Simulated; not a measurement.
**Ca3Pt: a trial structure relaxed**

Aim: relax Ca3Pt from this start, TiAl3 (D0_22) type (I4/mmm, No. 139), and see where it ends.

Computed with an electronic-structure code (DFT PBE, scalar-relativistic, plane waves, PAW, unless a step's input says otherwise).

## 1. Starting point

It takes space group I4/mmm (No. 139, tetragonal). The conventional cell has a = 4.478 Å, b = 4.478 Å, c = 10.002 Å, α = 90.00°, β = 90.00°, γ = 90.00°. Ca (site symmetry 4/mmm) has 4 Pt at 3.17 Å and 8 Ca at 3.36 Å as nearest neighbours. Ca (site symmetry -4m2) has 8 Ca at 3.17 to 3.36 Å and 4 Pt at 3.36 Å as nearest neighbours. Around Pt (site symmetry 4/mmm) lie 12 Ca at 3.17 to 3.36 Å.

Structure file:

```cif
data_structure
_symmetry_space_group_name_H-M 'I4/mmm'
_symmetry_Int_Tables_number 139
_cell_length_a 4.4778
_cell_length_b 4.4778
_cell_length_c 10.0023
_cell_angle_alpha 90.000
_cell_angle_beta 90.000
_cell_angle_gamma 90.000
_cell_volume 200.55
loop_
_atom_site_label
_atom_site_type_symbol
_atom_site_symmetry_multiplicity
_atom_site_Wyckoff_symbol
_atom_site_fract_x
_atom_site_fract_y
_atom_site_fract_z
_atom_site_occupancy
Ca1 Ca 2 b 0.50000 0.50000 0.00000 1
Ca2 Ca 4 d 0.50000 0.00000 0.25000 1
Pt1 Pt 2 a 0.00000 0.00000 0.00000 1
```

This is candidate A: TiAl3 (D0_22) type (I4/mmm, No. 139).

## 2. Probe: one point at the start (candidate A)

The input, input.yaml:

```yaml
crystal:
  lattice:
    - [-2.2388905176, 2.2388905176, 5.0011580392]
    - [2.2388905176, -2.2388905176, 5.0011580392]
    - [2.2388905176, 2.2388905176, -5.0011580392]
  atoms:
    - { symbol: Ca, position: [0.5, 0.5, 0.0] }
    - { symbol: Ca, position: [0.25, 0.75, 0.5] }
    - { symbol: Ca, position: [0.75, 0.25, 0.5] }
    - { symbol: Pt, position: [0.0, 0.0, 0.0] }
basis:
  ecutwfc: 420
kpoints:
  mp_grid: { grid: [6, 6, 6] }
hamiltonian:
  xc: pbe
scf:
  occupations: { method: gaussian, width: 0.1 }
  lower_state_search: "off"
output:
  forces: true
  stress: true
  eigenvalues: true
```

On the command line:

```sh
$ dft run input.yaml --threads 1 --pin off --max-ram 2560MiB --backend cpu --events-out ev --progress --plain --runs-dir out
```

Standard output, shortened:

```text
[...]
SCF converged after 7 iterations
Free energy (F): -17974.500192 eV
[...]
E sigma→0 (E₀):  -17974.497028 eV
Entropy (-TS):   -0.006327 eV (-1.582 meV/atom)
Fermi energy:    10.401316 eV
[...]
--- Forces (eV/Å), atoms counted from 1 ---
  atom   1  Ca    -0.00000000     0.00000000     0.00000000
  atom   2  Ca     0.00000000     0.00000000     0.00000000
  atom   3  Ca    -0.00000000     0.00000000     0.00000000
  atom   4  Pt     0.00000000    -0.00000000     0.00000000
[...]
--- Stress (GPa, compression-positive) ---
        4.660167      -0.000000       0.000000
       -0.000000       4.660167       0.000000
        0.000000       0.000000       3.046687
  P = ⅓ Tr σ = 4.1223 GPa (41.223 kbar)
--- Band table (eV; the first three rows and the last of 30) ---
[...]
```

Run time: 4.4 s. Hardware: 1 thread of Arm Neoverse V2, shared host; peak memory 0.39 GiB.

Read-out: pressure 4.1 GPa, largest force 0.00 eV/Å, gap on this mesh none (metal). Stress or forces are large, so a loose relaxation on a coarse mesh comes first.

## 3. Coarse relaxation (candidate A)

Changes to input.yaml since step 2:

```diff
@@ -23 +23,6 @@
   eigenvalues: true
+relax:
+  adjacent_minimum: "off"
+  f_tol: 0.04
+  max_steps: 70
+  cell: { stress_tol: 0.4 }
```

On the command line:

```sh
$ dft run input.yaml --threads 1 --pin off --max-ram 2560MiB --backend cpu --events-out ev --progress --plain --runs-dir out
```

Standard output:

```text
Warning: RAYON_NUM_THREADS=1 ignored (pool sized by the plan → 1); use --threads N
Engine: dft, aarch64-unknown-linux-gnu
Pseudopotentials: kind: paw
Pseudopotential: Ca, paw, valence charge 10, recommended cutoff 420 eV (normal), Ca.paw
Pseudopotential: Pt, paw, valence charge 18, recommended cutoff 420 eV (normal), Pt.paw
Functional definition: PBE
  parameter kappa = 0.804
  parameter beta = 0.06672455060314922
  exchange = pbe_x(kappa = kappa, mu = beta*pi^2/3)
  correlation = pbe_c(beta = beta)
Crystal: 4 atoms, lattice volume = 100.276 Å³
Basis set: ecut = 420 eV, 1977 PW (Γ), exchange–correlation on 80×80×80 points (8 copies of the dense FFT grid, shifted against one another)
Bands: 29, of which v1, the nominal top of the filled ones, is band 24 counted from 1 (23 counted from 0)
Symmetry: 16 space group operations
Space group: I4/mmm (ITA 139), of the structure as read, at distance tolerance 4.6e-5 Å
k-points: 30 of 216
Non-local potential: Ca, projectors of the file, l = 0: 3, l = 1: 2, l = 2: 2
Non-local potential: Pt, projectors of the file, l = 0: 3, l = 1: 2, l = 2: 2, l = 3: 1
PAW form: soft (Blöchl's): semilocal exchange-correlation on the pseudo side does not see the compensation charge
PAW one-centre angular grid: Ca, 110 points (default); XC on 64 Gauss nodes
PAW one-centre angular grid: Pt, 590 points (default); XC on 64 Gauss nodes
Initial density: superposition of atomic densities (neutral atoms: chi_scale 0, normalization atom), corrected by the library's trained network
Initial wavefunctions: pseudopotential atomic-orbital guess
Functional: x = pbe(κ = 0.804, μ = 0.2195149727645171), c = pbe(β = 0.06672455060314922)
SCF iter   1: F=—  HF=-17974.503169 eV  |F-HF|=—  |Δ(HF+E_count)|=         —  Δρ=2.71e-3  dr2=1.61e-2  ethr=1.77e-3  ⟨swp⟩=7.0  Hψ=3908  notcnv=0
preconditioner: auto → Resta (q_TF=auto, 2.413 Å⁻¹)  ε∞=18.5  [insulator: Δε(μ)=0.108 eV  Ē_g=3.545 eV  σ=0.100 eV  W_gap=0.53  n_scr=30 (ndim 8)  ℏωp=14.8 eV  f_vac=0.000  D(μ)=1.21/eV (n_scr^D=2)  ε∞_Penn≈18.5]
SCF iter   2: F=—  HF=-17974.501794 eV  |F-HF|=—  |Δ(HF+E_count)|=   1.37e-3  Δρ=1.78e-3  dr2=7.61e-3  ethr=3.35e-5  ⟨swp⟩=1.5  Hψ=1126  notcnv=0  defer=1
SCF iter   3: F=—  HF=-17974.500987 eV  |F-HF|=—  |Δ(HF+E_count)|=   8.07e-4  Δρ=1.63e-3  dr2=5.25e-3  ethr=1.59e-5  ⟨swp⟩=2.0  Hψ=1101  notcnv=0  defer=1
SCF iter   4: F=—  HF=-17974.500219 eV  |F-HF|=—  |Δ(HF+E_count)|=   7.68e-4  Δρ=3.69e-4  dr2=2.18e-4  ethr=1.09e-5  ⟨swp⟩=2.0  Hψ=1044  notcnv=0  defer=1
SCF iter   5: F=—  HF=-17974.500191 eV  |F-HF|=—  |Δ(HF+E_count)|=   2.79e-5  Δρ=1.04e-4  dr2=1.12e-5  ethr=4.55e-7  ⟨swp⟩=2.0  Hψ=1098  notcnv=0  defer=1
SCF iter   6: F=—  HF=-17974.500192 eV  |F-HF|=—  |Δ(HF+E_count)|=   5.99e-7  Δρ=2.39e-5  dr2=8.71e-7  ethr=2.34e-8  ⟨swp⟩=2.0  Hψ=1072  notcnv=0  defer=1
SCF iter   7: F=-17974.500192 eV  HF=-17974.500192 eV  |F-HF|=2.03e-8  |Δ(HF+E_count)|=   6.82e-9  Δρ=4.72e-6  dr2=3.80e-8  ethr=2.08e-10  ⟨swp⟩=5.1  Hψ=3766  notcnv=0
SCF 1 converged in 7 iterations: F = -17974.500192 eV  dr2 = 3.80e-8
relax step   1: F+E_penalty+E_count = -17974.50019164 eV  Δ(F+E_penalty+E_count) = +0.000e0 eV  max|allowed force component| = 1.214e-17 eV/Å  Δτ_max = 0.0000 Å  P = +4.122 GPa  Ω = 100.276 Å³  (7 SCF iters, dr2 threshold 1.00e-7 eV, accepted)
Crystal: 4 atoms, lattice volume = 111.013 Å³
Basis set: ecut = 420 eV, 2137 PW (Γ), exchange–correlation on 80×80×80 points (8 copies of the dense FFT grid, shifted against one another)
Initial density: handed on by an earlier stage of this run
Initial wavefunctions: those handed on with the density
iter 1 solved again at ethr=2.36e-3 eV; its pass at ethr=3.10e-3 eV (dr2=1.13e0 eV) is discarded
SCF iter   1: F=—  HF=-17974.825358 eV  |F-HF|=—  |Δ(HF+E_count)|=         —  Δρ=1.96e-2  dr2=1.16e0  ethr=2.36e-3  ⟨swp⟩=1.0  Hψ=4791  notcnv=0
preconditioner: auto → Kerker (q_TF=auto, 2.372 Å⁻¹)  [metal: Δε(μ)=0.055 eV  Ē_g=3.726 eV  σ=0.100 eV  W_gap=0.30  n_scr=30 (ndim 8)  ℏωp=14.1 eV  f_vac=0.000  D(μ)=2.08/eV (n_scr^D=10)]
SCF iter   2: F=—  HF=-17974.644908 eV  |F-HF|=—  |Δ(HF+E_count)|=   1.80e-1  Δρ=6.21e-3  dr2=4.57e-2  ethr=2.36e-3  ⟨swp⟩=2.0  Hψ=1251  notcnv=0
preconditioner: auto → Resta (q_TF=auto, 2.372 Å⁻¹)  ε∞=18.6  [insulator: Δε(μ)=0.164 eV  Ē_g=3.357 eV  σ=0.100 eV  W_gap=0.52  n_scr=30 (ndim 8)  ℏωp=14.1 eV  f_vac=0.000  D(μ)=2.25/eV (n_scr^D=14)  ε∞_Penn≈18.6]
SCF iter   3: F=—  HF=-17974.637547 eV  |F-HF|=—  |Δ(HF+E_count)|=   7.36e-3  Δρ=2.98e-3  dr2=1.71e-2  ethr=9.52e-5  ⟨swp⟩=1.1  Hψ=1120  notcnv=0  defer=2
SCF iter   4: F=—  HF=-17974.634243 eV  |F-HF|=—  |Δ(HF+E_count)|=   3.30e-3  Δρ=1.13e-3  dr2=2.56e-3  ethr=3.56e-5  ⟨swp⟩=1.9  Hψ=1022  notcnv=0  defer=2
SCF iter   5: F=—  HF=-17974.633710 eV  |F-HF|=—  |Δ(HF+E_count)|=   5.33e-4  Δρ=2.57e-4  dr2=1.03e-4  ethr=5.33e-6  ⟨swp⟩=2.0  Hψ=1099  notcnv=0  defer=2
SCF iter   6: F=—  HF=-17974.633698 eV  |F-HF|=—  |Δ(HF+E_count)|=   1.23e-5  Δρ=3.85e-5  dr2=3.10e-6  ethr=2.14e-7  ⟨swp⟩=2.1  Hψ=1510  notcnv=0  defer=2
SCF iter   7: F=-17974.633697 eV  HF=-17974.633697 eV  |F-HF|=4.45e-9  |Δ(HF+E_count)|=   5.41e-7  Δρ=4.09e-6  dr2=2.18e-8  ethr=8.33e-10  ⟨swp⟩=7.1  Hψ=3642  notcnv=0
SCF 2 converged in 7 iterations: F = -17974.633697 eV  dr2 = 2.18e-8
relax step   2: F+E_penalty+E_count = -17974.63369717 eV  Δ(F+E_penalty+E_count) = -1.335e-1 eV  max|allowed force component| = 6.939e-18 eV/Å  Δτ_max = 0.0000 Å  P = -0.135 GPa  Ω = 111.013 Å³  energy of the carried Pulay correction = -9.826e-4 eV  (7 SCF iters, dr2 threshold 4.00e-7 eV, accepted)
Crystal: 4 atoms, lattice volume = 110.781 Å³
Basis set: ecut = 420 eV, 2113 PW (Γ), exchange–correlation on 80×80×80 points (8 copies of the dense FFT grid, shifted against one another)
iter 1 solved again at ethr=2.82e-6 eV; its pass at ethr=3.10e-3 eV (dr2=1.35e-3 eV) is discarded
SCF iter   1: F=—  HF=-17974.637711 eV  |F-HF|=—  |Δ(HF+E_count)|=         —  Δρ=8.55e-4  dr2=1.14e-3  ethr=2.82e-6  ⟨swp⟩=2.0  Hψ=5300  notcnv=0
preconditioner: auto → Kerker (q_TF=auto, 2.373 Å⁻¹)  [metal: Δε(μ)=0.153 eV  Ē_g=3.308 eV  σ=0.100 eV  W_gap=0.49  n_scr=30 (ndim 8)  ℏωp=14.1 eV  f_vac=0.000  D(μ)=2.26/eV (n_scr^D=14)]
SCF iter   2: F=—  HF=-17974.637545 eV  |F-HF|=—  |Δ(HF+E_count)|=   1.66e-4  Δρ=3.80e-4  dr2=2.07e-4  ethr=2.38e-6  ⟨swp⟩=2.0  Hψ=1055  notcnv=0
SCF iter   3: F=—  HF=-17974.637529 eV  |F-HF|=—  |Δ(HF+E_count)|=   1.59e-5  Δρ=2.14e-4  dr2=7.06e-5  ethr=4.32e-7  ⟨swp⟩=1.3  Hψ=882  notcnv=0
SCF iter   4: F=—  HF=-17974.637519 eV  |F-HF|=—  |Δ(HF+E_count)|=   1.03e-5  Δρ=3.75e-5  dr2=2.29e-6  ethr=1.47e-7  ⟨swp⟩=2.0  Hψ=1056  notcnv=0
SCF iter   5: F=-17974.637518 eV  HF=-17974.637519 eV  |F-HF|=1.45e-7  |Δ(HF+E_count)|=   1.66e-7  Δρ=1.19e-5  dr2=2.16e-7  ethr=8.33e-10  ⟨swp⟩=5.5  Hψ=3744  notcnv=0
SCF 3 converged in 5 iterations: F = -17974.637518 eV  dr2 = 2.16e-7
relax step   3: F+E_penalty+E_count = -17974.63751848 eV  Δ(F+E_penalty+E_count) = -3.821e-3 eV  max|allowed force component| = 1.041e-17 eV/Å  Δτ_max = 0.0000 Å  P = -0.077 GPa  Ω = 110.781 Å³  energy of the carried Pulay correction = -9.579e-4 eV  (5 SCF iters, dr2 threshold 4.00e-7 eV, accepted)
Crystal: 4 atoms, lattice volume = 110.291 Å³
iter 1 solved again at ethr=1.63e-5 eV; its pass at ethr=3.10e-3 eV (dr2=7.81e-3 eV) is discarded
SCF iter   1: F=—  HF=-17974.644114 eV  |F-HF|=—  |Δ(HF+E_count)|=         —  Δρ=2.26e-3  dr2=7.38e-3  ethr=1.63e-5  ⟨swp⟩=2.4  Hψ=5222  notcnv=0
preconditioner: auto → Kerker (q_TF=auto, 2.375 Å⁻¹)  [metal: Δε(μ)=0.056 eV  Ē_g=3.307 eV  σ=0.100 eV  W_gap=0.31  n_scr=30 (ndim 8)  ℏωp=14.1 eV  f_vac=0.000  D(μ)=2.47/eV (n_scr^D=14)]
SCF iter   2: F=—  HF=-17974.643062 eV  |F-HF|=—  |Δ(HF+E_count)|=   1.05e-3  Δρ=1.07e-3  dr2=1.69e-3  ethr=1.54e-5  ⟨swp⟩=2.0  Hψ=1067  notcnv=0
SCF iter   3: F=—  HF=-17974.642878 eV  |F-HF|=—  |Δ(HF+E_count)|=   1.84e-4  Δρ=6.11e-4  dr2=5.95e-4  ethr=3.52e-6  ⟨swp⟩=2.0  Hψ=1104  notcnv=0
SCF iter   4: F=—  HF=-17974.642782 eV  |F-HF|=—  |Δ(HF+E_count)|=   9.58e-5  Δρ=1.27e-4  dr2=3.04e-5  ethr=1.24e-6  ⟨swp⟩=2.0  Hψ=1100  notcnv=0
SCF iter   5: F=—  HF=-17974.642767 eV  |F-HF|=—  |Δ(HF+E_count)|=   1.54e-5  Δρ=4.86e-5  dr2=2.81e-6  ethr=6.33e-8  ⟨swp⟩=2.0  Hψ=1414  notcnv=0
SCF iter   6: F=-17974.642766 eV  HF=-17974.642766 eV  |F-HF|=1.52e-8  |Δ(HF+E_count)|=   3.52e-7  Δρ=7.71e-6  dr2=6.81e-8  ethr=8.33e-10  ⟨swp⟩=5.7  Hψ=3874  notcnv=0
SCF 4 converged in 6 iterations: F = -17974.642766 eV  dr2 = 6.81e-8
relax step   4: F+E_penalty+E_count = -17974.64276642 eV  Δ(F+E_penalty+E_count) = -5.248e-3 eV  max|allowed force component| = 1.561e-17 eV/Å  Δτ_max = 0.0000 Å  P = +0.016 GPa  Ω = 110.291 Å³  energy of the carried Pulay correction = -9.026e-4 eV  (6 SCF iters, dr2 threshold 4.00e-7 eV, accepted)
Initial wavefunctions: pseudopotential atomic-orbital guess (no wavefunctions were taken with the density)
iter 1 solved again at ethr=1.78e-6 eV; its pass at ethr=3.10e-3 eV (dr2=8.55e-4 eV) is discarded
SCF iter   1: F=—  HF=-17974.643606 eV  |F-HF|=—  |Δ(HF+E_count)|=         —  Δρ=1.65e-4  dr2=2.26e-6  ethr=1.78e-6  ⟨swp⟩=2.6  Hψ=6004  notcnv=0
eigensolver tolerance schedule: the retry pair's looser diagonalisation over-reported the residual by 377.83 of it (diagonalisation noise at 0.28 of the residual, at the tolerance the schedule requests for it); recorded, not acted on — ethr = c·dr2/N_el stays at c = 1.0e-1
preconditioner: auto → Kerker (q_TF=auto, 2.375 Å⁻¹)  [metal: Δε(μ)=0.050 eV  Ē_g=3.320 eV  σ=0.100 eV  W_gap=0.28  n_scr=30 (ndim 8)  ℏωp=14.1 eV  f_vac=0.000  D(μ)=2.46/eV (n_scr^D=14)]
SCF iter   2: F=—  HF=-17974.643689 eV  |F-HF|=—  |Δ(HF+E_count)|=   8.25e-5  Δρ=8.42e-5  dr2=6.14e-7  ethr=4.70e-9  ⟨swp⟩=1.9  Hψ=1420  notcnv=0
SCF iter   3: F=—  HF=-17974.643717 eV  |F-HF|=—  |Δ(HF+E_count)|=   2.83e-5  Δρ=5.52e-6  dr2=5.10e-8  ethr=1.28e-9  ⟨swp⟩=2.1  Hψ=1566  notcnv=0
SCF iter   4: F=—  HF=-17974.643717 eV  |F-HF|=—  |Δ(HF+E_count)|=  2.55e-11  Δρ=2.08e-6  dr2=5.84e-9  ethr=1.06e-10  ⟨swp⟩=2.0  Hψ=1075  notcnv=0
SCF iter   5: F=-17974.643717 eV  HF=-17974.643717 eV  |F-HF|=8.73e-11  |Δ(HF+E_count)|=  6.55e-10  Δρ=5.77e-7  dr2=6.68e-10  ethr=5.33e-12  ⟨swp⟩=4.3  Hψ=2657  notcnv=0
SCF 5 converged in 5 iterations: F = -17974.643717 eV  dr2 = 6.68e-10
relax step   5: F+E_penalty+E_count = -17974.64371714 eV  Δ(F+E_penalty+E_count) = -9.507e-4 eV  max|allowed force component| = 1.648e-17 eV/Å  Δτ_max = 0.0000 Å  P = +0.021 GPa  Ω = 110.291 Å³  stress off target by 6.35e-2 GPa  SCF on the basis re-selected at this cell (its energy is not comparable with the rows above)  (5 SCF iters)
basis re-selected at this cell: Δ(F+E_penalty+E_count) = -9.507e-4 eV, ΔP = +0.006 GPa vs the last step (what re-selecting the basis moved, of the pressure what is left beyond the Pulay correction that the steps carried, after the strain that the cell walked since its last selection, with what the two solves' SCF thresholds leave and, on support functions, any second-order correction that the steps lacked; it is no measure of the basis error at this ecutwfc). This SCF's stress stands 6.35e-2 GPa from its target on what of the cell is left free (relax.cell.stress_tol is 4.00e-1 GPa) and its largest allowed force component is 1.65e-17 eV/Å (relax.f_tol is 4.00e-2 eV/Å): within both
SCF converged after 5 iterations
Free energy (F): -17974.643717 eV
Harris-Foulkes:  -17974.643717 eV  (|F-HF|=8.73e-11)
Internal energy: -17974.631399 eV  (E = F + TS)
E sigma→0 (E₀):  -17974.637558 eV
Entropy (-TS):   -0.012318 eV (-3.079 meV/atom)
Fermi energy:    9.284728 eV
--- Per-component energies (eV) ---
  E_band       = -755.212041
  E_kinetic    = 1470.710506
  E_local      = -4692.643739  (includes V_loc(G=0)·N_el)
  E_nonlocal   = 391.868826
  E_hartree    = 1686.636907
  E_xc         = -672.469481
  E_vxc        = -814.838375  (∫ρ·V_xc dr)
  E_paw        = -12029.448197  (= ΣΔE_a)
  E_vpaw       = -483.583548  (= ΣTr[D̂ρ^β])
  E_aug_tail   = 0.000178  (compensation charges beyond the density's cutoff)
  E_ewald      = -4129.286398
  E_smearing   = -0.012318  (= −TS)
  E_closure    = -0.000000  (closes the sum)
  Σ components = -17974.643717   (vs F -17974.643717, Δ=0.00e0)
--- Forces (eV/Å), atoms counted from 1 ---
  atom   1  Ca     0.00000000     0.00000000     0.00000000
  atom   2  Ca     0.00000000    -0.00000000     0.00000000
  atom   3  Ca     0.00000000    -0.00000000     0.00000000
  atom   4  Pt    -0.00000000     0.00000000     0.00000000
  max |Σ_I F_I| component: 4.51e-17 eV/Å
--- Stress (GPa, compression-positive) ---
        0.063461       0.000000       0.000000
        0.000000       0.063461       0.000000
        0.000000       0.000000      -0.063234
  P = ⅓ Tr σ = 0.0212 GPa (0.212 kbar)
--- Band table (eV; the first three rows and the last of 30) ---
  k-point 0: bands = ["-88.4434", "-42.6471", "-42.6471", "-42.6412", "-32.3639", "-32.2841", "-32.2426", "-13.5897", "-13.4733", "-13.4733", "-13.3448", "-13.3448", "-13.2466", "-13.1942", "-13.1569", "-13.1569", "3.8655", "6.4784", "6.5640", "6.7307", "6.8974", "6.8974", "8.8565", "9.1895", "10.0052", "10.0052", "10.5169", "10.8155", "11.1624"]
  k-point 1: bands = ["-88.4434", "-42.6472", "-42.6472", "-42.6412", "-32.3570", "-32.2825", "-32.2508", "-13.6036", "-13.4524", "-13.3939", "-13.3834", "-13.3562", "-13.2370", "-13.2195", "-13.2035", "-13.1488", "4.2994", "6.6382", "6.7168", "6.7838", "6.7891", "6.9165", "8.6828", "9.0372", "9.8099", "9.9814", "10.5022", "10.6642", "10.8049"]
  k-point 2: bands = ["-88.4434", "-42.6473", "-42.6473", "-42.6412", "-32.3443", "-32.2781", "-32.2671", "-13.6351", "-13.4462", "-13.4380", "-13.3914", "-13.3233", "-13.2371", "-13.2317", "-13.1801", "-13.1404", "5.3827", "6.5372", "6.5849", "6.8958", "6.9365", "7.0511", "7.9483", "9.3777", "9.7307", "9.7366", "10.1448", "10.2254", "10.6091"]
  k-point 29: bands = ["-88.4434", "-42.6472", "-42.6472", "-42.6413", "-32.3392", "-32.3089", "-32.2428", "-13.5258", "-13.5258", "-13.4692", "-13.3290", "-13.2678", "-13.2678", "-13.2403", "-13.1797", "-13.1797", "5.0517", "6.2595", "6.3378", "6.6535", "6.7669", "6.7669", "6.8145", "8.8388", "10.4002", "10.6862", "10.6862", "11.0445", "11.3039"]
--- Relaxed structure (4 steps of the walk, 4 accepted, 1 SCFs on fresh bases) ---
  F+E_penalty+E_count = -17974.64371714 eV   max|allowed force component| = 1.648e-17 eV/Å   (the final SCF, on the basis selected at the relaxed cell)
  cell:  # Å, volume = 110.2908 Å³
    - [-2.3657356609825153, 2.3657356609825153, 4.9265962552319404]
    - [2.3657356609825153, -2.3657356609825153, 4.9265962552319404]
    - [2.3657356609825153, 2.3657356609825153, -4.9265962552319404]
  atoms:
    - { symbol: Ca, position: [0.5, 0.5, 2.4511226206556467e-34] }
    - { symbol: Ca, position: [0.25, 0.75, 0.5] }
    - { symbol: Ca, position: [0.75, 0.25, 0.5] }
    - { symbol: Pt, position: [1.1907485237798732e-34, 3.1060737074322145e-34, 1.989250015302081e-34] }
```

It took 24 s on 1 thread of Arm Neoverse V2, shared host; peak memory 0.4 GiB.

Step by step:

| step | E - E(step 1) (eV/cell) | largest force component (eV/Å) | pressure (GPa) | volume (Å³) |
| --- | --- | --- | --- | --- |
| 1 | 0.0000 | 0.0000 | 4.12 | 100.28 |
| 2 | -0.1335 | 0.0000 | -0.14 | 111.01 |
| 3 | -0.1373 | 0.0000 | -0.08 | 110.78 |
| 4 | -0.1426 | 0.0000 | 0.02 | 110.29 |
| 5 | -0.1435 | 0.0000 | 0.02 | 110.29 |

Step 1 is the start. Step 5 repeats the geometry before it on a plane-wave basis chosen anew for that cell, so its energy need not be comparable with the rows above.

Lengths and angles in the start's conventional setting:

|  | before | after | change |
| --- | --- | --- | --- |
| a (Å) | 4.478 | 4.731 | +5.7 % |
| b (Å) | 4.478 | 4.731 | +5.7 % |
| c (Å) | 10.002 | 9.853 | -1.5 % |
| volume (Å³/atom) | 25.07 | 27.57 | +10.0 % |
| shortest distance (Å) | 3.166 | 3.346 | +5.7 % |
| space group (0.01 Å) | I4/mmm | I4/mmm | same |

The run keeps the 16 symmetry operations of the start, so it could not have lowered the symmetry.

(Continued in part 2 of 2.)
